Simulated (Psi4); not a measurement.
**MP2/def2-SVP (density fitting, density fitting for correlation, sweep point 4) run of GaF (SMILES [F][Ga])**

Aim: the vertical ionisation energy of GaF at MP2/def2-SVP (density fitting, density fitting for correlation, sweep point 4), from 2 runs. 

The results are computed with Psi4 1.11.

4 further runs of the same task are left out: 4 set aside as unsound or not needed.

### Step 1. Starting point

GaF has 2 atoms, charge 0, and is taken as a singlet. As SMILES, `[F][Ga]`. The coordinates come from a PBE0-D4/def2-TZVP relaxation.

Bond lengths: F1–Ga2 1.787 Å.

### Step 2. A single-point energy at MP2/def2-SVP (density fitting, density fitting for correlation, sweep point 4)

Input file run.py:

```python
import psi4

psi4.set_memory(1600000000)
psi4.set_num_threads(1)
psi4.set_output_file('fga.out', False)

m = psi4.geometry("""
0 1
F      0.00000000     0.00000000     0.01190527
Ga     0.00000000     0.00000000     3.38799548
units au
symmetry c1
""")

options = {'basis': 'def2-SVP', 'puream': True, 'scf_type': 'df', 'num_frozen_docc': 10, 'd_convergence': 1e-05, 'e_convergence': 1e-05}
psi4.set_options(options)

result = psi4.energy("mp2")
print(f'total energy {result:.8f} hartree = {result * 27.211386:.5f} eV')
for k, v in sorted(psi4.core.scalar_variables().items()):
    print(f'{k:45s} {v:18.10f}')
```

Command:

```sh
python run.py
```

fga.out, cut to the lines that bear on the results:

```text
[...]
  Running in c1 symmetry.
[...]
  Nuclear repulsion =   82.639971874448236
[...]
  Multiplicity = 1
[...]
  Nalpha       = 20
  Nbeta        = 20
[...]
    Number of basis functions: 46
[...]
   @DF-RHF iter   1: -2021.30536277314309   -3.85667e+00   4.58321e-02 DIIS/ADIIS
[...]
   @DF-RHF iter   7: -2022.41124274507570   -2.43927e-07   2.20382e-06 DIIS
[...]
    Orbital Energies [Eh]
    ---------------------
    Doubly Occupied:
       1A   -378.794221     2A    -48.163964     3A    -42.502951
       4A    -42.502951     5A    -42.501121     6A    -26.207070
       7A     -6.406904     8A     -4.499571     9A     -4.499571
      10A     -4.494572    11A     -1.466542    12A     -1.210483
      13A     -1.210483    14A     -1.206050    15A     -1.206050
      16A     -1.200985    17A     -0.627808    18A     -0.572909
      19A     -0.572909    20A     -0.365162
[...]
  @DF-RHF Final Energy: -2022.41124274507570
   => Energetics <=
    Nuclear Repulsion Energy =             82.6399718744482357
    One-Electron Energy =               -2989.6774218911587013
    Two-Electron Energy =                 884.6262072716347120
    Total Energy =                      -2022.4112427450756968
[...]
 Multipole Moments:
 ------------------------------------------------------------------------------------
     Multipole            Electronic (a.u.)      Nuclear  (a.u.)        Total (a.u.)
 ------------------------------------------------------------------------------------
 L = 1.  Multiply by 2.5417464519 to convert [e a0] to [Debye]
 Dipole X            :          0.0000000            0.0000000            0.0000000
 Dipole Y            :          0.0000000            0.0000000            0.0000000
 Dipole Z            :          2.0551991           -1.2049111            0.8502880
 Magnitude           :                                                    0.8502880
[...]
```

Standard output:

```text
total energy -2022.79065816 hartree = -55042.93740 eV
CURRENT CORRELATION ENERGY                         -0.3794154124
CURRENT ENERGY                                  -2022.7906581575
CURRENT REFERENCE ENERGY                        -2022.4112427451
CUSTOM SCS-MP2 CORRELATION ENERGY                  -0.3568861080
CUSTOM SCS-MP2 TOTAL ENERGY                     -2022.7681288531
DD SOLVATION ENERGY                                 0.0000000000
HF KINETIC ENERGY                                2022.2177539560
HF POTENTIAL ENERGY                             -4044.6289967010
HF TOTAL ENERGY                                 -2022.4112427451
HF VIRIAL RATIO                                     2.0000956815
MP2 CORRELATION ENERGY                             -0.3794154124
MP2 DOUBLES ENERGY                                 -0.3794154124
MP2 OPPOSITE-SPIN CORRELATION ENERGY               -0.2658626583
MP2 SAME-SPIN CORRELATION ENERGY                   -0.1135527541
MP2 SINGLES ENERGY                                 -0.0000000000
MP2 TOTAL ENERGY                                -2022.7906581575
NUCLEAR REPULSION ENERGY                           82.6399718744
ONE-ELECTRON ENERGY                             -2989.6774218912
PCM POLARIZATION ENERGY                             0.0000000000
PE ENERGY                                           0.0000000000
SCF ITERATION ENERGY                            -2022.4112427451
SCF ITERATIONS                                      7.0000000000
SCF TOTAL ENERGY                                -2022.4112427451
SCS-MP2 CORRELATION ENERGY                         -0.3568861080
SCS-MP2 TOTAL ENERGY                            -2022.7681288531
TWO-ELECTRON ENERGY                               884.6262072716
```

It took 2.8 s on 1 thread of Intel Xeon at 2.70GHz, shared host; peak memory 0.2 GiB.

### Step 3. The doublet cation, same level

Input file calc.py:

```python
import psi4

psi4.set_memory('1600 MB')
psi4.set_num_threads(1)
psi4.core.set_output_file('run.log', False)

mol = psi4.geometry("""
1 2
F      0.00000000     0.00000000     0.01190527
Ga     0.00000000     0.00000000     3.38799548
units au
symmetry c1
""")

options = {'basis': 'def2-SVP', 'reference': 'uhf', 'puream': True, 'scf_type': 'df', 'num_frozen_docc': 10, 'd_convergence': 1e-05, 'e_convergence': 1e-05, 'maxiter': 100}
psi4.set_options(options)

e_tot = psi4.energy("mp2")
print('E =', round(e_tot, 9))
for k, v in sorted(psi4.core.scalar_variables().items()):
    print(f'{k:45s} {v:18.10f}')
```

Command:

```sh
python calc.py
```

run.log, cut to the lines that bear on the results:

```text
[...]
  Running in c1 symmetry.
[...]
  Nuclear repulsion =   82.639971874448236
[...]
  Multiplicity = 2
[...]
  Nalpha       = 20
  Nbeta        = 19
[...]
    Number of basis functions: 46
[...]
   @DF-UHF iter   1: -2021.07537462434834   -3.62668e+00   4.48230e-02 DIIS/ADIIS
[...]
   @DF-UHF iter   8: -2022.06685082667332   -6.18645e-07   6.10925e-06 DIIS
[...]
   @S^2 Observed:                7.628692788E-01
[...]
    Orbital Energies [Eh]
    ---------------------
    Alpha Occupied:
       1A   -379.160192     2A    -48.526049     3A    -42.865041
       4A    -42.865041     5A    -42.863013     6A    -26.506159
       7A     -6.772520     8A     -4.864370     9A     -4.864370
      10A     -4.858558    11A     -1.760273    12A     -1.575048
      13A     -1.575048    14A     -1.568888    15A     -1.568888
      16A     -1.559586    17A     -0.925937    18A     -0.851943
      19A     -0.851943    20A     -0.724121
    Alpha Virtual:
      21A     -0.222410    22A     -0.222410    23A     -0.110185
      24A     -0.016641    25A      0.147339    26A      0.147339
[...]
  @DF-UHF Final Energy: -2022.06685082667332
   => Energetics <=
    Nuclear Repulsion Energy =             82.6399718744482357
    One-Electron Energy =               -2976.1327594140780093
    Two-Electron Energy =                 871.4259367129565135
    Total Energy =                      -2022.0668508266730896
  UHF NO Occupations:
  HONO-2 :   18  A 1.9998468
  HONO-1 :   19  A 1.9940097
[...]
 Multipole Moments:
 ------------------------------------------------------------------------------------
     Multipole            Electronic (a.u.)      Nuclear  (a.u.)        Total (a.u.)
 ------------------------------------------------------------------------------------
 L = 1.  Multiply by 2.5417464519 to convert [e a0] to [Debye]
 Dipole X            :          0.0000000            0.0000000            0.0000000
 Dipole Y            :          0.0000000            0.0000000            0.0000000
 Dipole Z            :          3.0986600           -1.2049111            1.8937489
 Magnitude           :                                                    1.8937489
[...]
```

On the terminal:

```text
E = -2022.424378883
CURRENT CORRELATION ENERGY                         -0.3575280559
CURRENT ENERGY                                  -2022.4243788826
CURRENT REFERENCE ENERGY                        -2022.0668508267
CUSTOM SCS-MP2 CORRELATION ENERGY                  -0.3321642891
CUSTOM SCS-MP2 TOTAL ENERGY                     -2022.3990151157
DD SOLVATION ENERGY                                 0.0000000000
HF KINETIC ENERGY                                2021.7367174735
HF POTENTIAL ENERGY                             -4043.8035683002
HF TOTAL ENERGY                                 -2022.0668508267
HF VIRIAL RATIO                                     2.0001632920
MP2 CORRELATION ENERGY                             -0.3575280559
MP2 DOUBLES ENERGY                                 -0.3575280559
MP2 OPPOSITE-SPIN CORRELATION ENERGY               -0.2457556966
MP2 SAME-SPIN CORRELATION ENERGY                   -0.1117723593
MP2 SINGLES ENERGY                                 -0.0000000000
MP2 TOTAL ENERGY                                -2022.4243788826
NUCLEAR REPULSION ENERGY                           82.6399718744
ONE-ELECTRON ENERGY                             -2976.1327594141
PCM POLARIZATION ENERGY                             0.0000000000
PE ENERGY                                           0.0000000000
SCF ITERATION ENERGY                            -2022.0668508267
SCF ITERATIONS                                      8.0000000000
SCF TOTAL ENERGY                                -2022.0668508267
SCS-MP2 CORRELATION ENERGY                         -0.3321642891
SCS-MP2 TOTAL ENERGY                            -2022.3990151157
TWO-ELECTRON ENERGY                               871.4259367130
```

Wall time 2.9 s (1 thread of Intel Xeon at 2.70GHz, shared host); peak memory 0.2 GiB.

### Step 4. Results

Level: MP2/def2-SVP (density fitting, density fitting for correlation, sweep point 4), 10 core orbitals frozen.

| quantity | value |
| --- | --- |
| singlet GaF: total energy | -2022.79066 Eh |
| singlet GaF: HOMO energy (Hartree–Fock orbitals) | -9.94 eV |
| singlet GaF: LUMO energy (Hartree–Fock orbitals) | 1.26 eV |
| singlet GaF: HOMO–LUMO gap (Hartree–Fock orbitals) | 11.20 eV |
| singlet GaF: correlation energy (10 core orbitals frozen) | -379.4 mEh |
| doublet cation: total energy | -2022.42438 Eh |
| doublet cation: HOMO energy (Hartree–Fock orbitals) (highest over α and β) | -19.70 eV |
| doublet cation: LUMO energy (Hartree–Fock orbitals) (lowest over α and β) | -8.86 eV |
| doublet cation: correlation energy (10 core orbitals frozen) | -357.5 mEh |
| doublet cation: ⟨S²⟩ of the reference determinant | 0.763 |
| vertical ionisation energy (to the doublet cation) | 9.967 eV |

Removing an electron at fixed nuclei costs 9.97 eV (962 kJ/mol).
